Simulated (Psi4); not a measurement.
# ZnHOF (SMILES [OH][Zn][F]): M06-2X/def2-TZVP

Aim: the energy change on altering one bond length of ZnHOF at M06-2X/def2-TZVP, from 2 runs. 

Program for the calculation: Psi4 1.11.

2 further runs of the same task are left out: 2 set aside as unsound or not needed.

## 1. The molecule

ZnHOF has 4 atoms, charge 0, and is taken as a singlet. SMILES: `[OH][Zn][F]`. The shape is that of a PBE0-D4/def2-TZVP optimisation.

Bond lengths: O1–Zn2 1.759 Å, Zn2–F3 1.739 Å, O1–H4 0.959 Å. Angles: O1–Zn2–F3 176.0°, Zn2–O1–H4 115.0°.

## 2. Energy and gradient at M06-2X/def2-TZVP

Input file fhozn.json:

```json
{
  "schema_name": "qcschema_input",
  "schema_version": 1,
  "molecule": {
    "schema_name": "qcschema_molecule",
    "schema_version": 2,
    "symbols": ["O", "Zn", "F", "H"],
    "geometry": [-2.15882312, 0.54972133, -0.52156441, 0.77252004, -0.55935893, 0.58694893, 3.55684251, -1.77199619, 1.84116016, -2.06565963, 1.6676833, -1.9450951],
    "molecular_charge": 0,
    "molecular_multiplicity": 1,
    "fix_symmetry": "c1"
  },
  "driver": "gradient",
  "model": {
    "method": "m06-2x",
    "basis": "def2-TZVP"
  },
  "keywords": {
    "puream": true,
    "e_convergence": 1e-09,
    "d_convergence": 1e-08,
    "scf_type": "pk",
    "dft_radial_points": 99,
    "dft_spherical_points": 590
  }
}
```

On the command line:

```bash
$ psi4 --qcschema fhozn.json -n 1 --memory 1600MB
```

stdout:

```text
[...]
  Running in c1 symmetry.
[...]
  Nuclear repulsion =  177.670501132523498
[...]
  Multiplicity = 1
[...]
  Nalpha       = 24
  Nbeta        = 24
[...]
    Number of basis functions: 116
[...]
   @RKS iter   1: -1952.84136453547148   -1.37764e+00   3.39058e-02 ADIIS/DIIS
[...]
   @RKS iter  14: -1955.10153854005921   -4.54747e-13   1.64209e-09 DIIS
[...]
    Orbital Energies [Eh]
    ---------------------
    Doubly Occupied:
       1A   -349.420557     2A    -42.929863     3A    -37.911899
       4A    -37.911462     5A    -37.907250     6A    -25.184409
       7A    -19.618763     8A     -5.110953     9A     -3.491415
      10A     -3.490372    11A     -3.484227    12A     -1.250758
      13A     -1.089231    14A     -0.690817    15A     -0.685417
      16A     -0.682593    17A     -0.682550    18A     -0.680942
      19A     -0.535760    20A     -0.485591    21A     -0.463070
      22A     -0.461233    23A     -0.413293    24A     -0.389417
[...]
  @RKS Final Energy: -1955.10153854005921
   => Energetics <=
    Nuclear Repulsion Energy =            177.6705011325234977
    One-Electron Energy =               -3081.3547604344644242
    Two-Electron Energy =                 991.5207869193162651
    DFT Exchange-Correlation Energy =     -42.9380661574346476
    Empirical Dispersion Energy =           0.0000000000000000
    VV10 Nonlocal Energy =                  0.0000000000000000
    Total Energy =                      -1955.1015385400592095
[...]
 Multipole Moments:
 ------------------------------------------------------------------------------------
     Multipole            Electronic (a.u.)      Nuclear  (a.u.)        Total (a.u.)
 ------------------------------------------------------------------------------------
 L = 1.  Multiply by 2.5417464519 to convert [e a0] to [Debye]
 Dipole X            :          2.5569710           -2.7434180           -0.1864470
 Dipole Y            :         -1.1481544            1.6529198            0.5047654
 Dipole Z            :          1.1955684           -1.8153139           -0.6197455
 Magnitude           :                                                    0.8207528
[...]
  -Total Gradient:
     Atom            X                  Y                   Z
    ------   -----------------  -----------------  -----------------
       1        0.006567484866    -0.003829676276     0.004184388957
       2       -0.002584540080     0.001872439375    -0.002108309559
       3       -0.006352380299     0.002586569773    -0.002634108594
       4        0.002293009513    -0.000595863855     0.000523384264
[...]
```

The result, in JSON:

```text
{
 "driver": "gradient",
 "model": {
  "method": "m06-2x",
  "basis": "def2-TZVP"
 },
 "success": true,
 "return_result": [0.006567484865989376, -0.0038296762759523068, 0.004184388957067436, -0.0025845400804130527, 0.0018724393745997176, -0.0021083095591159706, -0.006352380298847486, 0.0025865697725661017, -0.0026341085938678677, 0.0022930095126326346, -0.000595863855048423, 0.0005233842641561293],
 "properties": {
  "calcinfo_nbasis": 116,
  "calcinfo_nmo": 116,
  "calcinfo_nalpha": 24,
  "calcinfo_nbeta": 24,
  "calcinfo_natom": 4,
  "nuclear_repulsion_energy": 177.6705011325235,
  "return_energy": -1955.1015385400592,
  "return_gradient": [0.006567484865989376, -0.0038296762759523068, 0.004184388957067436, -0.0025845400804130527, 0.0018724393745997176, -0.0021083095591159706, -0.006352380298847486, 0.0025865697725661017, -0.0026341085938678677, 0.0022930095126326346, -0.000595863855048423, 0.0005233842641561293],
  "scf_one_electron_energy": -3081.3547604344644,
  "scf_two_electron_energy": 991.5207869193163,
  "scf_xc_energy": -42.93806615743465,
  "scf_dipole_moment": [-0.1864469839698737, 0.5047654032499136, -0.6197455458651031],
  "scf_total_energy": -1955.1015385400592,
  "scf_total_gradient": [0.006567484865989376, -0.0038296762759523068, 0.004184388957067436, -0.0025845400804130527, 0.0018724393745997176, -0.0021083095591159706, -0.006352380298847486, 0.0025865697725661017, -0.0026341085938678677, 0.0022930095126326346, -0.000595863855048423, 0.0005233842641561293],
  "scf_iterations": 14
 }
}
```

It took 81 s on 1 thread of Intel Xeon Platinum 8259CL at 2.50GHz (Skylake/Cascade Lake), shared host; peak memory 0.7 GiB.

## 3. The distorted shape

Input file fhozn.xyz:

```xyz
4
FHOZn
O     -1.879103     0.611752    -0.607852
Zn    -0.327903     0.024852    -0.021252
F      1.882200    -0.937700     0.974300
H     -1.829803     1.203352    -1.361152
```

Input file run.py:

```python
import psi4

psi4.set_memory(1600000000)
psi4.set_num_threads(1)
psi4.set_output_file('psi4.out', False)

with open('fhozn.xyz') as f:
    atoms = ''.join(f.readlines()[2:])
mol = psi4.geometry('0 1\n' + atoms + 'symmetry c1\nno_reorient\nno_com')

psi4.set_options(dict(puream=True, e_convergence=1e-09, d_convergence=1e-08, scf_type='pk', dft_radial_points=99, dft_spherical_points=590))

e, wfn = psi4.gradient('m06-2x/def2-TZVP', return_wfn=True)
psi4.oeprop(wfn, 'DIPOLE', 'QUADRUPOLE', 'MULLIKEN_CHARGES')
print('gradient / Eh bohr^-1')
print(e.np.round(6))
print(f'energy = {wfn.energy():.10f} Eh')
```

On the command line:

```bash
$ python run.py
```

psi4.out (excerpt; [...] marks lines left out):

```text
[...]
  Running in c1 symmetry.
[...]
  Nuclear repulsion =  147.901303601883910
[...]
  Multiplicity = 1
[...]
  Nalpha       = 24
  Nbeta        = 24
[...]
    Number of basis functions: 116
[...]
   @RKS iter   1: -1952.80012343992689   -1.82850e+00   3.35778e-02 ADIIS/DIIS
[...]
   @RKS iter  15: -1954.99642867906527   -1.00044e-11   3.03499e-09 DIIS
[...]
  @RKS Final Energy: -1954.99642867906527
   => Energetics <=
    Nuclear Repulsion Energy =            147.9013036018839102
    One-Electron Energy =               -3020.6696641362095761
    Two-Electron Energy =                 960.6575194255317456
    DFT Exchange-Correlation Energy =     -42.8855875702714897
    Empirical Dispersion Energy =           0.0000000000000000
    VV10 Nonlocal Energy =                  0.0000000000000000
    Total Energy =                      -1954.9964286790652750
[...]
  -Total Gradient:
     Atom            X                  Y                   Z
    ------   -----------------  -----------------  -----------------
       1        0.008371639304    -0.003048722213     0.003015459144
       2       -0.067795076517     0.030076951471    -0.031234999983
       3        0.057613959218    -0.025252148259     0.026154624624
       4        0.001789812788    -0.001767032103     0.002055431888
[...]
 Multipole Moments:
 ------------------------------------------------------------------------------------
     Multipole            Electronic (a.u.)      Nuclear  (a.u.)        Total (a.u.)
 ------------------------------------------------------------------------------------
 L = 1.  Multiply by 2.5417464519 to convert [e a0] to [Debye]
 Dipole X            :         17.0421651          -18.4435701           -1.4014050
 Dipole Y            :          4.0456572           -3.0167059            1.0289513
 Dipole Z            :         -4.7647933            3.6040328           -1.1607606
 Magnitude           :                                                    2.0904646
 L = 2.  Multiply by 1.3450342976 to convert [e a0^2] to [Debye ang]
 Quadrupole XX       :       -267.1362690          238.2118311          -28.9244379
 Quadrupole XY       :        102.1354163          -98.3013410            3.8340753
[...]
  Mulliken Charges: (a.u.)
   Center  Symbol    Alpha    Beta     Spin     Total
[...]
```

The script printed:

```text
gradient / Eh bohr^-1
[[ 0.008372 -0.003049  0.003015]
 [-0.067795  0.030077 -0.031235]
 [ 0.057614 -0.025252  0.026155]
 [ 0.00179  -0.001767  0.002055]]
energy = -1954.9964286791 Eh
```

Run time: 74 s. Hardware: 1 thread of Intel Xeon Platinum 8259CL at 2.50GHz (Skylake/Cascade Lake), shared host; peak memory 0.71 GiB.

## 4. Outcome

At M06-2X/def2-TZVP:

```
                                                          quantity           value
                                         first shape: total energy  -1955.10154 Eh
                                        first shape: dipole moment          2.09 D
                                          first shape: HOMO energy       -10.60 eV
                                          first shape: LUMO energy        -0.87 eV
                                        first shape: HOMO–LUMO gap         9.73 eV
                             first shape: largest force on an atom      0.446 eV/Å
                                     distorted shape: total energy  -1954.99643 Eh
                                    distorted shape: dipole moment          5.31 D
                                      distorted shape: HOMO energy       -10.19 eV
                                      distorted shape: LUMO energy        -3.24 eV
                                    distorted shape: HOMO–LUMO gap         6.95 eV
                         distorted shape: largest force on an atom      4.138 eV/Å
energy change with the Zn2–F3 bond stretched from 1.739 to 2.608 Å        2.860 eV
```

**Reading.** With the Zn2–F3 bond stretched from 1.739 to 2.608 Å the energy rises by 2.86 eV (276 kJ/mol). The first shape isn't relaxed at this level, so the change isn't measured from a minimum. The largest force (first shape) is 0.45 eV/Å: the shape isn't a stationary point for this species at this level.
